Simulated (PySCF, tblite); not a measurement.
**C₄H₉BS: geometry, infrared bands and NMR shifts**

Wanted: the infrared bands and NMR shifts of C₄H₉BS (`C/C=C/BSC`), by calculation.

Computed with tblite 0.8.0 and PySCF 2.14.0, with density-fitted response routines of our own, on a single molecule in the gas phase. Atoms are numbered from 0 throughout.

## Step 1: Starting geometry

15 atoms, charge 0, multiplicity 1; geometry from: force field or distance geometry start.

Bonds of the start (Å): C0–C1 1.48, C1–C2 1.35, C2–B3 1.58, B3–S4 1.90, S4–C5 1.82, C0–H6 1.10, C0–H7 1.13, C0–H8 1.13, C1–H9 1.08, C2–H10 1.08, B3–H11 1.18, C5–H12 1.10, C5–H13 1.13, C5–H14 1.11.

## Step 2: Geometry optimisation with GFN2-xTB

Job settings and geometry (Å):

```
{"job": {"kind": "relax", "xc": "GFN2-xTB", "basis": "xTB"}, "charge": 0, "multiplicity": 1}
C     -2.782300    -0.040800     0.266800
C     -1.620900    -0.468400    -0.541100
C     -0.352200    -0.163500    -0.211800
B      0.842300    -0.650500    -1.121300
S      2.388300     0.442400    -0.956500
C      2.971900     0.164000     0.746800
H     -3.271200    -0.851400     0.825400
H     -3.542600     0.475500    -0.389100
H     -2.515300     0.759100     1.013000
H     -1.823600    -1.075800    -1.406900
H     -0.153500     0.441300     0.664200
H      0.637900    -1.283600    -2.093900
H      3.505800     1.041700     1.148300
H      3.625800    -0.749700     0.648200
H      2.085200    -0.043900     1.385900
```

Started as:

```
> OMP_NUM_THREADS=1 python probes_run.py task.json out
```

The driver reads the jobs from task.json and runs them one after another.

Standard output:

```text
step      E/eV     max force
  0    -478.58729    2.071
  1    -478.77295    1.081
  2    -478.86403    0.777
  3    -478.91598    0.616
  4    -478.95782    0.538
  5    -478.97527    0.398
  6    -478.99138    0.344
  7    -479.01117    0.366
  8    -479.03237    0.477
  9    -479.05472    0.536
 10    -479.07881    0.434
 11    -479.10413    0.419
 12    -479.13375    0.503
 13    -479.16523    0.408
 14    -479.18892    0.484
 15    -479.21354    0.504
 16    -479.23592    0.331
 17    -479.24449    0.159
 18    -479.24776    0.164
 19    -479.25107    0.164
 20    -479.25619    0.165
 21    -479.26233    0.153
 22    -479.26518    0.162
 23    -479.26801    0.130
 24    -479.27162    0.152
 25    -479.27655    0.177
 26    -479.28143    0.165
 27    -479.28577    0.164
 28    -479.29022    0.147
 29    -479.29567    0.153
 30    -479.30084    0.163
 31    -479.30423    0.160
 32    -479.30665    0.148
 33    -479.30921    0.135
 34    -479.31190    0.120
 35    -479.31410    0.121
 36    -479.31547    0.097
 37    -479.31649    0.073
 38    -479.31722    0.052
 39    -479.31765    0.042
 40    -479.31798    0.038
 41    -479.31829    0.052
 42    -479.31872    0.063
 43    -479.31922    0.066
 44    -479.31978    0.056
 45    -479.32034    0.052
 46    -479.32088    0.067
 47    -479.32142    0.066
 48    -479.32198    0.048
 49    -479.32252    0.050
 50    -479.32293    0.053
 51    -479.32322    0.051
 52    -479.32343    0.037
 53    -479.32362    0.032
 54    -479.32385    0.038
 55    -479.32409    0.042
 56    -479.32434    0.047
 57    -479.32466    0.046
 58    -479.32516    0.054
 59    -479.32588    0.068
 60    -479.32666    0.078
 61    -479.32736    0.081
 62    -479.32803    0.069
 63    -479.32893    0.073
 64    -479.33032    0.107
 65    -479.33208    0.108
 66    -479.33389    0.117
 67    -479.33552    0.131
 68    -479.32450    0.622
 69    -479.33782    0.085
 70    -479.33885    0.074
 71    -479.34042    0.186
 72    -479.34160    0.049
 73    -479.34205    0.047
 74    -479.34352    0.112
 75    -479.34451    0.076
 76    -479.34699    0.083
 77    -479.34838    0.092
 78    -479.34945    0.075
 79    -479.35031    0.097
 80    -479.35037    0.210
 81    -479.35181    0.063
 82    -479.35238    0.049
 83    -479.35368    0.060
 84    -479.35438    0.076
 85    -479.35523    0.086
 86    -479.35612    0.084
 87    -479.35688    0.094
 88    -479.35776    0.119
 89    -479.35872    0.072
 90    -479.36006    0.050
 91    -479.36081    0.053
 92    -479.36129    0.046
 93    -479.36161    0.057
 94    -479.36189    0.047
 95    -479.36221    0.035
 96    -479.36238    0.031
 97    -479.36248    0.031
 98    -479.36255    0.029
 99    -479.36263    0.027
100    -479.36273    0.028
101    -479.36286    0.029
102    -479.36298    0.027
103    -479.36310    0.031
104    -479.36322    0.025
105    -479.36338    0.026
106    -479.36354    0.025
107    -479.36368    0.023
108    -479.36377    0.023
109    -479.36383    0.017
110    -479.36389    0.019
111    -479.36394    0.027
112    -479.36399    0.023
113    -479.36403    0.014
114    -479.36405    0.012
115    -479.36407    0.012
116    -479.36409    0.014
117    -479.36412    0.017
118    -479.36417    0.021
119    -479.36427    0.029
120    -479.36442    0.040
121    -479.36461    0.042
122    -479.36479    0.028
123    -479.36489    0.021
124    -479.36494    0.016
125    -479.36497    0.013
126    -479.36500    0.011
127    -479.36502    0.011
128    -479.36504    0.010
129    -479.36505    0.010
```

Along the way: (not every step is listed)

```csv
step,energy from step 0 (eV),largest force (eV/Å)
0,0.0000,2.0711
1,-0.1857,1.0809
2,-0.2767,0.7769
3,-0.3287,0.6163
4,-0.3705,0.5382
5,-0.3880,0.3977
6,-0.4041,0.3444
7,-0.4239,0.3662
8,-0.4451,0.4768
19,-0.6638,0.1640
30,-0.7135,0.1625
41,-0.7310,0.0520
52,-0.7361,0.0368
63,-0.7416,0.0735
74,-0.7562,0.1122
85,-0.7679,0.0864
96,-0.7751,0.0306
107,-0.7764,0.0228
118,-0.7769,0.0213
124,-0.7776,0.0164
125,-0.7777,0.0132
126,-0.7777,0.0107
127,-0.7777,0.0114
128,-0.7778,0.0103
129,-0.7778,0.0099
```

Close pairs (by a distance rule), those that changed most:

```csv
bond,before (Å),after (Å),change (Å)
B3–S4,1.900,1.766,-0.134
C5–H13,1.128,1.085,-0.043
C2–B3,1.578,1.539,-0.040
C0–H7,1.129,1.090,-0.039
C0–H8,1.126,1.088,-0.038
C5–H14,1.113,1.085,-0.028
C5–H12,1.103,1.085,-0.018
C0–C1,1.478,1.489,+0.011
```

The next job starts from the end point, and lists it.

## Step 3: Infrared spectrum with GFN2-xTB

Job settings and geometry (Å):

```
{"job": {"kind": "ir", "xc": "GFN2-xTB", "basis": "xTB"}, "charge": 0, "multiplicity": 1}
C     -2.651261     0.053911     0.355377
C     -1.542643    -0.336002    -0.558590
C     -0.239382    -0.205830    -0.291016
B      0.866266    -0.632706    -1.272370
S      2.595314    -0.549422    -0.922030
C      2.727553     0.110049     0.780452
H     -3.233570    -0.826546     0.629420
H     -3.326673     0.746242    -0.147159
H     -2.273564     0.522697     1.261371
H     -1.852204    -0.762451    -1.504730
H      0.009060     0.224999     0.674731
H      0.610826    -1.050571    -2.335361
H      2.291774     1.102964     0.822961
H      3.785750     0.160907     1.013907
H      2.228338    -0.561562     1.471127
```

Standard output:

```text
mode    cm-1     km/mol
  1      60.5      0.09
  2     112.0      1.72
  3     125.2      0.30
  4     150.0      0.30
  5     169.7      0.67
  6     234.2      0.91
  7     287.2      3.40
  8     353.5      0.93
  9     449.1      0.85
 10     681.2     49.64
 11     709.5     15.34
 12     745.7     33.22
 13     801.9     28.82
 14     932.8      2.75
 15     944.0     58.92
 16     951.5      2.96
 17    1010.4     13.21
 18    1018.1     42.35
 19    1034.0      1.76
 20    1095.0     61.11
 21    1145.3     70.55
 22    1271.6     13.84
 23    1309.6      3.50
 24    1321.1      5.66
 25    1395.6      5.72
 26    1454.9      6.53
 27    1461.2      5.78
 28    1471.2      4.42
 29    1477.7     29.48
 30    1655.2    175.61
 31    2648.3    102.79
 32    2991.0     21.94
 33    3008.3     29.08
 34    3016.7     31.64
 35    3033.4      9.90
 36    3037.1      2.73
 37    3046.3      8.24
 38    3054.3     86.04
 39    3061.3      3.65
```

The strongest bands and the atoms that carry them (share of the mass-weighted mode):

```csv
cm⁻¹,km/mol,atoms
681,49.6,"H11 52 %, B3 15 %, H9 10 %"
944,58.9,"C0 13 %, H7 13 %, H8 11 %, H13 11 %"
1018,42.4,"H11 51 %, C2 15 %"
1095,61.1,"H10 21 %, B3 21 %, H8 16 %, C1 15 %"
1145,70.5,"B3 31 %, C1 21 %, C0 14 %"
1655,175.6,"C1 52 %, C2 41 %"
2648,102.8,H11 92 %
3054,86.0,H9 80 %
```

## Step 4: NMR shieldings: PBE0/pcSseg-1

Same as in step 3 but for these lines:

```diff
@@ -1,2 +1,2 @@
-{"job": {"kind": "ir", "xc": "GFN2-xTB", "basis": "xTB"}, "charge": 0, "multiplicity": 1}
+{"job": {"kind": "nmr", "xc": "PBE0", "basis": "pcSseg-1"}, "charge": 0, "multiplicity": 1}
 C     -2.651261     0.053911     0.355377
```

Level: GIAO PBE0/pcSseg-1 NMR shielding, non-relativistic, gas phase.

Standard output:

```text
coarse grid: 12640 points
cycle   1  E = -580.4036365185  dE =  4.723e-01  |g| = 3.660e-01  |ddm| = 3.338e+00
cycle   2  E = -580.4021334661  dE =  1.503e-03  |g| = 3.856e-01  |ddm| = 7.480e-01
cycle   3  E = -580.4417021495  dE = -3.957e-02  |g| = 8.175e-02  |ddm| = 4.034e-01
cycle   4  E = -580.4433083218  dE = -1.606e-03  |g| = 2.776e-02  |ddm| = 9.061e-02
cycle   5  E = -580.4434888524  dE = -1.805e-04  |g| = 8.231e-03  |ddm| = 2.798e-02
cycle   6  E = -580.4435087573  dE = -1.990e-05  |g| = 2.125e-03  |ddm| = 1.163e-02
cycle   7  E = -580.4435097229  dE = -9.656e-07  |g| = 5.246e-04  |ddm| = 2.501e-03
final grid: 116136 points
cycle   8  E = -580.4805857171  dE = -3.846e-05  |g| = 8.991e-03  |ddm| = 3.457e-02
cycle   9  E = -580.4805744904  dE =  1.123e-05  |g| = 1.101e-02  |ddm| = 1.723e-02
cycle  10  E = -580.4806068985  dE = -3.241e-05  |g| = 7.628e-04  |ddm| = 1.052e-02
cycle  11  E = -580.4806070668  dE = -1.682e-07  |g| = 1.996e-04  |ddm| = 1.113e-03
cycle  12  E = -580.4806070741  dE = -7.390e-09  |g| = 8.807e-05  |ddm| = 2.093e-04
cycle  13  E = -580.4806070759  dE = -1.739e-09  |g| = 3.404e-05  |ddm| = 9.789e-05
cycle  14  E = -580.4806070762  dE = -2.988e-10  |g| = 6.122e-06  |ddm| = 3.108e-05
converged SCF energy = -580.4806070762

GIAO shielding tensors (ppm)
atom      isotropic    diamagn.    paramagn.     s11        s22        s33       span
  0 C      160.066     248.748     -88.682    147.262    148.986    183.950     36.688
  1 C       20.188     256.206    -236.018    -95.293      4.680    151.177    246.470
  2 C       48.767     259.361    -210.595    -66.492     48.497    164.296    230.788
  3 B       42.750     193.298    -150.549    -20.454     31.173    117.531    137.985
  4 S      442.066    1057.647    -615.582    217.062    533.973    575.162    358.101
  5 C      169.784     252.009     -82.225    160.412    162.700    186.241     25.829
  6 H       29.457      27.958       1.498     26.258     27.168     34.944      8.686
  7 H       29.476      28.018       1.457     26.110     27.352     34.964      8.853
  8 H       29.779      30.987      -1.208     26.212     29.568     33.556      7.344
  9 H       24.762      32.514      -7.751     22.473     23.333     28.480      6.007
 10 H       24.995      36.511     -11.516     19.410     23.698     31.877     12.467
 11 H       25.210      29.870      -4.661     21.563     25.509     28.558      6.995
 12 H       29.225      32.141      -2.916     24.772     27.289     35.614     10.842
 13 H       29.634      28.628       1.006     24.368     27.530     37.006     12.638
 14 H       29.268      31.968      -2.701     24.815     27.346     35.641     10.826
```

It took 26 s on 1 thread of Arm Neoverse N1, shared host; peak memory 0.72 GiB.

Shifts follow as δ = σ(reference) − σ, with reference shieldings (ppm) from runs at the same level and on the same kind of geometry: 1H TMS 31.72, 13C TMS 186.9, 11B BF3·OEt2 100.1, 33S CS2 504. The references are single molecules in the gas phase. Atoms listed in one row are averaged.

```csv
atoms,environment,σ (ppm),δ (ppm),δ scaled to CDCl3
C1,alkene CH,20.2,166.7,160.8
C2,alkene CH,48.8,138.2,132.9
C0,allylic methyl carbon,160.1,26.9,24.3
C5,methyl carbon bonded to S,169.8,17.1,10.4
H9,hydrogen on an alkene CH,24.76,6.95,6.66
H10,hydrogen on an alkene CH,24.99,6.72,6.44
H11,"hydrogen on a boron bonded to C, S",25.21,6.51,–
"H12, H13, H14",hydrogen on a methyl carbon bonded to S,29.38,2.34,2.31
"H6, H7, H8",hydrogen on an allylic methyl carbon,29.57,2.15,2.13
B3,"boron bonded to C, S, H",42.7,57.3,–
S4,"sulfur bonded to C, B",442,62,–
```

The scaled column applies a straight-line fit of computed shieldings to shifts measured in CDCl3, with any fitted terms for Cl, Br or S neighbours (root-mean-square error 0.16 ppm for H, 1.9 ppm for C).

The run also stored atomic charges by several schemes (e):

```csv
atoms,Mulliken,IAO,Hirshfeld,ESP fit
C0,-0.21,-0.43,-0.11,-0.37
C1,-0.23,-0.06,0.00,-0.01
C2,-0.32,-0.29,-0.14,-0.25
B3,0.25,-0.10,0.06,0.14
S4,-0.17,0.14,-0.01,-0.20
C5,-0.40,-0.51,-0.11,-0.23
```

Mayer bond orders: C0–C1 1.07, C1–C2 1.84, C2–B3 1.04, B3–S4 1.25, S4–C5 1.00.

## Step 5: Outcome

| quantity | value |
| --- | --- |
| strongest single infrared mode (GFN2-xTB) | 1655 cm⁻¹, 176 km/mol |
| zero-point energy (GFN2-xTB) | 75.4 kcal/mol |
| 13C shifts against TMS (PBE0/pcSseg-1) | 166.7, 138.2, 26.9, 17.1 ppm |
| 1H shifts against TMS (PBE0/pcSseg-1, means over atoms taken as alike) | 6.95, 6.72, 6.51, 2.34, 2.15 ppm |
| 11B shifts against BF3·OEt2 (PBE0/pcSseg-1) | 57.3 ppm |
| 33S shifts against CS2 (PBE0/pcSseg-1) | 62 ppm |

In words: Over 129 steps the energy fell by 0.778 eV; of the close pairs, B3–S4 changed most, 1.900 to 1.766 Å. All 39 modes are real, so the xTB geometry is a minimum. The strongest single mode, at 1655 cm⁻¹, moves mainly C1 and C2. GFN2-xTB is a fitted tight-binding method: band positions and strengths are rough. Its intensities can rank the bands wrongly. At PBE0/pcSseg-1: The widest tensor belongs to S4: span 358 ppm, with a paramagnetic part of -616 ppm.
